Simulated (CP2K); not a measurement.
# CrO3 (chromic anhydride) at B3LYP/6-31G(d) (spherical functions)

What is the energy change on altering one bond length of CrO3 (chromic anhydride) at B3LYP/6-31G* (spherical functions)? 

The calculation is run with CP2K 2026.2.

13 further runs of the same task are left out: 11 that didn't finish, 2 set aside as unsound or not needed.

### 1 The molecule

CrO3: 4 atoms, total charge 0, spin state singlet. As SMILES, `[O]=[Cr](=[O])=[O]`. Geometry: relaxed at PBE0-D4/def2-TZVP.

Bond lengths: O1–Cr2 1.563 Å, Cr2–O3 1.563 Å, Cr2–O4 1.563 Å. Angles: O1–Cr2–O3 115.3°, O1–Cr2–O4 115.3°, O3–Cr2–O4 115.3°.

### 2 The energy at B3LYP/6-31G(d) (spherical functions)

Input file job.inp:

```
&GLOBAL
    PROJECT_NAME job
    RUN_TYPE ENERGY
    PRINT_LEVEL MEDIUM
&END GLOBAL
&FORCE_EVAL
    METHOD QS
    &DFT
        BASIS_SET_FILE_NAME ./6_31gs.basis
        POTENTIAL_FILE_NAME POTENTIAL
        &QS
            METHOD GAPW
            EPS_DEFAULT 1.0E-10
        &END QS
        &MGRID
            CUTOFF 280
            REL_CUTOFF 50
            NGRIDS 4
        &END MGRID
        &POISSON
            PERIODIC NONE
            POISSON_SOLVER MULTIPOLE
        &END POISSON
        &SCF
            SCF_GUESS ATOMIC
            EPS_SCF 1.0E-06
            MAX_SCF 40
            &OT
                MINIMIZER CG
                PRECONDITIONER FULL_SINGLE_INVERSE
            &END OT
            &OUTER_SCF
                EPS_SCF 1.0E-06
                MAX_SCF 10
            &END OUTER_SCF
        &END SCF
        &XC
            &XC_FUNCTIONAL
                &HYB_GGA_XC_B3LYP
                &END HYB_GGA_XC_B3LYP
            &END XC_FUNCTIONAL
            &HF
                FRACTION 0.2
                &SCREENING
                    EPS_SCHWARZ 1.0E-10
                &END SCREENING
                &MEMORY
                    MAX_MEMORY 1050
                &END MEMORY
            &END HF
        &END XC
        &PRINT
            &MOMENTS
                PERIODIC F
                REFERENCE COM
                MAX_MOMENT 1
            &END MOMENTS
            &MO_CUBES
                NLUMO 3
                NHOMO -1
                WRITE_CUBE F
            &END MO_CUBES
            &LOWDIN ON
            &END LOWDIN
            &HIRSHFELD OFF
            &END HIRSHFELD
        &END PRINT
    &END DFT
    &SUBSYS
        &CELL
            ABC 9.6 8.5 9
            PERIODIC NONE
        &END CELL
        &COORD
            UNIT bohr
            O     -2.1990365    -1.1048095     1.5052424
            Cr     0.0675577     0.3674006     0.3154331
            O      2.6626052    -1.0400675     0.3885466
            O     -0.5311264     1.7774953    -2.2092221
        &END COORD
        &TOPOLOGY
            &CENTER_COORDINATES
            &END CENTER_COORDINATES
        &END TOPOLOGY
        &KIND O
            BASIS_SET 6-31Gs
            POTENTIAL ALL
            LEBEDEV_GRID 194
            RADIAL_GRID 100
        &END KIND
        &KIND Cr
            BASIS_SET 6-31Gs
            POTENTIAL ALL
            LEBEDEV_GRID 194
            RADIAL_GRID 100
        &END KIND
    &END SUBSYS
&END FORCE_EVAL
```

On the command line:

```
$ OMP_NUM_THREADS=1 cp2k.psmp -i job.inp > job.out 2>&1
```

Log:

```text
CP2K| version string:                                       CP2K version 2026.2
 CP2K| Input file name                                                   job.inp

 GLOBAL| Basis set file name                                      ./6_31gs.basis
 GLOBAL| Potential file name                                           POTENTIAL
 GLOBAL| Coordinate file name                                      __STD_INPUT__
 GLOBAL| Method name                                                        CP2K
 GLOBAL| Project name                                                        job
 GLOBAL| Run type                                                         ENERGY
 GLOBAL| FFT library                                                       FFTW3
 GLOBAL| Diagonalization library                                       ScaLAPACK
 GLOBAL| Global print level                                               MEDIUM
 GLOBAL| Total number of message passing processes                             1
 GLOBAL| Number of threads for this process                                    1
 GLOBAL| CPU model name                                                  UNKNOWN

 CELL| Volume [angstrom^3]:                                           734.400000
 CELL| Vector a [angstrom]:       9.600     0.000     0.000   |a| =     9.600000
 CELL| Vector b [angstrom]:       0.000     8.500     0.000   |b| =     8.500000
 CELL| Vector c [angstrom]:       0.000     0.000     9.000   |c| =     9.000000
 CELL| Angle (b,c), alpha [degree]:                                    90.000000
 CELL| Angle (a,c), beta  [degree]:                                    90.000000
 CELL| Angle (a,b), gamma [degree]:                                    90.000000
 CELL| Numerically orthorhombic:                                             YES
 CELL| Periodicity                                                          NONE

 GENERATE|  Preliminary Number of Bonds generated:                             0
 GENERATE|  Achieved consistency in connectivity generation.

 PW_GRID| Information for grid number                                          1
 PW_GRID| Cutoff [a.u.]                                                     34.5
 PW_GRID| spherical cutoff:                                                   NO
 PW_GRID|   Bounds   1              0      49                Points:          50
 PW_GRID|   Bounds   2              0      49                Points:          50
 PW_GRID|   Bounds   3              0      49                Points:          50
 PW_GRID| Volume element (a.u.^3)  0.3965E-01     Volume (a.u.^3)      4955.9769
 PW_GRID| Grid span                                                    HALFSPACE

 DFT| Spin restricted Kohn-Sham (RKS) calculation                            RKS
 DFT| Multiplicity                                                             1
 DFT| Number of spin states                                                    1
 DFT| Charge                                                                   0
 DFT| Self-interaction correction (SIC)                                       NO
 DFT| Cutoffs: density                                              1.000000E-10
 DFT|          gradient                                             1.000000E-10
 DFT|          tau                                                  1.000000E-10
 DFT|          cutoff_smoothing_range                               0.000000E+00
 DFT| XC density smoothing                                                  NONE
 DFT| XC derivatives                                                          PW

 FUNCTIONAL| HYB_GGA_XC_B3LYP:
 FUNCTIONAL| {scale=1.000, spin-unpolarized}

[... 224 lines left out ...]
  Decoupling Energy:                                               0.0014475835
[... 35 lines left out ...]
  Decoupling Energy:                                               0.0003271085
[... 35 lines left out ...]
  Decoupling Energy:                                               0.0003869424
[... 35 lines left out ...]
  Decoupling Energy:                                               0.0003266371
[... 57 lines left out ...]
  Decoupling Energy:                                               0.0002179205
[... 35 lines left out ...]
  Decoupling Energy:                                               0.0002932224
[... 35 lines left out ...]
  Decoupling Energy:                                               0.0004692752
[... 35 lines left out ...]
  Decoupling Energy:                                               0.0005205131
[... 35 lines left out ...]
  Decoupling Energy:                                               0.0006220480
[... 57 lines left out ...]
  Decoupling Energy:                                               0.0006926730
[... 35 lines left out ...]
  Decoupling Energy:                                               0.0005071516
[... 35 lines left out ...]
  Decoupling Energy:                                               0.0006096884
[... 35 lines left out ...]
  Decoupling Energy:                                               0.0007026291
[... 35 lines left out ...]
  Decoupling Energy:                                               0.0006251717
[... 57 lines left out ...]
  Decoupling Energy:                                               0.0006243361
[... 35 lines left out ...]
  Decoupling Energy:                                               0.0006512818
[... 35 lines left out ...]
  Decoupling Energy:                                               0.0006193762
[... 35 lines left out ...]
  Decoupling Energy:                                               0.0006033402
[... 46 lines left out ...]
  Hartree energy:                                             109.64638294360392
[... 46 lines left out ...]
  Decoupling Energy:                                               0.0006121258
[... 35 lines left out ...]
  Decoupling Energy:                                               0.0006153613
[... 35 lines left out ...]
  Decoupling Energy:                                               0.0006202180
[... 35 lines left out ...]
  Decoupling Energy:                                               0.0006204846
[... 47 lines left out ...]
  outer SCF iter =    5 RMS gradient =   0.81E-03 energy =      -1270.0433960077
[... 45 lines left out ...]
  Decoupling Energy:                                               0.0006203656
[... 35 lines left out ...]
  Decoupling Energy:                                               0.0006207828
[... 35 lines left out ...]
  Decoupling Energy:                                               0.0006204139
[... 35 lines left out ...]
  Decoupling Energy:                                               0.0006203899
[... 57 lines left out ...]
  Decoupling Energy:                                               0.0006204083
[... 35 lines left out ...]
  Decoupling Energy:                                               0.0006204617
[... 35 lines left out ...]
  Decoupling Energy:                                               0.0006205547
[... 35 lines left out ...]
  Decoupling Energy:                                               0.0006205534
[... 35 lines left out ...]
  Decoupling Energy:                                               0.0006205105
[... 57 lines left out ...]
  Decoupling Energy:                                               0.0006204968
[... 35 lines left out ...]
  Decoupling Energy:                                               0.0006205221
[... 35 lines left out ...]
  Decoupling Energy:                                               0.0006205377
[... 35 lines left out ...]
  Decoupling Energy:                                               0.0006205166
[... 35 lines left out ...]
  Decoupling Energy:                                               0.0006205005
[... 57 lines left out ...]
  Decoupling Energy:                                               0.0006205032
[... 35 lines left out ...]
  Decoupling Energy:                                               0.0006205157
[... 35 lines left out ...]
  Decoupling Energy:                                               0.0006205161
[... 35 lines left out ...]
  Decoupling Energy:                                               0.0006205149
[... 44 lines left out ...]
  Hartree-Fock Exchange energy:                               -14.30406613827358
[... 4 lines left out ...]
  Total energy:                                             -1270.04340575968945

  outer SCF iter =    9 RMS gradient =   0.26E-05 energy =      -1270.0434057597

  ----------------------------------- OT ---------------------------------------
  Minimizer      : CG                  : conjugate gradient
  Preconditioner : FULL_SINGLE_INVERSE : inversion of
                                         H + eS - 2*(Sc)(c^T*H*c+const)(Sc)^T
  Precond_solver : DEFAULT
  Line search    : 2PNT                : 2 energies, one gradient
  stepsize       :    0.08000000                  energy_gap     :    0.08000000
  eps_taylor     :   0.10000E-15                  max_taylor     :             4
  ----------------------------------- OT ---------------------------------------

  Step     Update method      Time    Convergence         Total energy    Change
  ------------------------------------------------------------------------------
  Decoupling Energy:                                               0.0006205150
     1 OT CG       0.80E-01    2.7     0.00000100     -1270.0434057597 -3.64E-12

  *** SCF run converged in     1 steps ***

  Electronic density on regular grids:        -32.7984985079       15.2015014921
  Core density on regular grids:               48.0000000000        0.0000000000
  Hard and soft densities (Lebedev):          -75.4990188302      -60.2974408128
  Total Rho_soft + Rho1_hard - Rho1_soft      -48.0000765253
  Total charge density (r-space):              -0.0000765253
  Total Rho_soft + Rho0_soft (g-space):        -0.0000768516

  Overlap energy of the core charge distribution:               0.00000000642028
  Self energy of the core charge distribution:               -657.88333382348071
  Core Hamiltonian energy:                                   -648.58658622715313
  Hartree energy:                                             109.61924289144699
  Exchange-correlation energy:                                -17.44134718853296
  Hartree-Fock Exchange energy:                               -14.30406614293327

  GAPW| Exc from hard and soft atomic rho1:                   -42.41290764501613
  GAPW| local Eh = 1 center integrals:                          0.96559236955606

  Total energy:                                             -1270.04340575969309

  outer SCF iter =   10 RMS gradient =   0.10E-05 energy =      -1270.0434057597
  outer SCF loop converged in  10 iterations or  712 steps

 !-----------------------------------------------------------------------------!
                     Mulliken Population Analysis

 #  Atom  Element  Kind  Atomic population                           Net charge
       1     O        1          8.454401                             -0.454401
       2     Cr       2         22.637699                              1.362301
       3     O        1          8.453827                             -0.453827
       4     O        1          8.454073                             -0.454073
 # Total charge                             48.000000                 -0.000000

 !-----------------------------------------------------------------------------!

 LOWDIN POPULATION ANALYSIS

 #  Atom  Element  Kind  Atomic population                           Net charge
       1     O        1          8.227266                             -0.227266
       2     Cr       2         23.319067                              0.680933
       3     O        1          8.226753                             -0.226753
       4     O        1          8.226914                             -0.226914
 # Total charge                             48.000000                  0.000000

 ELECTRIC/MAGNETIC MOMENTS
  Reference Point [Bohr]              8.86322102      7.82725582      8.96930943
  Charges
    Electronic=    -48.00000000    Core=    48.00000000    Total=    -0.00000000
  Dipoles are based on the traditional operator.
  Dipole moment [Debye]
    X=  0.3930717E+00 Y=  0.2133870E+01 Z=  0.1822829E+01  Total=      2.8338334

  Eigenvalues of the occupied subspace spin            1
 ---------------------------------------------
    -215.92547701    -24.93563380    -21.22618260    -21.22594025
     -21.22593608    -19.20425431    -19.20422321    -19.20420084
      -3.05684902     -2.00831380     -2.00830045     -1.99761285
      -0.96348346     -0.94128007     -0.94123581     -0.46580740
      -0.46566611     -0.43209089     -0.43207762     -0.42851819
      -0.36459022     -0.34895420     -0.34892751     -0.32264743
 Fermi Energy [eV] :   -8.779683

  Using OT eigensolver for additional unoccupied orbitals spin            1
  Lowest Eigenvalues of the unoccupied subspace spin            1
 -----------------------------------------------------
 OT| Eigensolver reached convergence in 55 iterations
      -0.19415059     -0.13877816     -0.13875953

 HOMO - LUMO gap [eV] :    3.496577

 ENERGY| Total FORCE_EVAL ( QS ) energy [hartree]          -1270.043405759693087

 MEMORY| Estimated peak process memory [MiB]                                 515

 -------------------------------------------------------------------------------
 ----                             MULTIGRID INFO                            ----
 -------------------------------------------------------------------------------
 count for grid        1:          12490          cutoff [a.u.]          140.00
 count for grid        2:           1206          cutoff [a.u.]           46.67
 count for grid        3:            224          cutoff [a.u.]           15.56
 count for grid        4:             84          cutoff [a.u.]            5.19
 total gridlevel count  :          14004

 -------------------------------------------------------------------------------
 -                                                                             -
 -                                T I M I N G                                  -
 -                                                                             -
 -------------------------------------------------------------------------------
 SUBROUTINE                       CALLS  ASD         SELF TIME        TOTAL TIME
                                MAXIMUM       AVERAGE  MAXIMUM  AVERAGE  MAXIMUM
 CP2K                                 1  1.0    0.013    0.013  784.068  784.068
 qs_energies                          1  2.0    0.000    0.000  783.799  783.799
 scf_env_do_scf                       1  3.0    0.001    0.001  783.416  783.416
 scf_env_do_scf_inner_loop          712  4.0    0.055    0.055  765.153  765.153
 qs_ks_update_qs_env                722  5.0    0.005    0.005  732.877  732.877
 rebuild_ks_matrix                  712  6.0    0.002    0.002  732.842  732.842
 qs_ks_build_kohn_sham_matrix       712  7.0    0.098    0.098  732.840  732.840
 qs_vxc_create                      712  8.0    0.011    0.011  439.267  439.267
 xc_functional_eval                6408 10.1    0.039    0.039  407.896  407.896
 libxc_lda_eval                    6408 11.1  407.759  407.759  407.857  407.857
 xc_rho_set_and_dset_create         712 10.0    1.570    1.570  395.999  395.999
 xc_vxc_pw_create                   361  9.0    1.459    1.459  258.967  258.967
 xc_exc_calc                        351  9.0    0.953    0.953  180.289  180.289
 calculate_vxc_atom                 712  8.0   16.848   16.848  174.367  174.367
 fft_wrap_pw1pw2                   9662 10.1    0.147    0.147  151.126  151.126
 -------------------------------------------------------------------------------

 -------------------------------------------------------------------------------
```

Wall time 13 min (1 thread of Arm Neoverse V1, shared host); peak memory 0.5 GiB.

(Continued in part 2 of 2.)
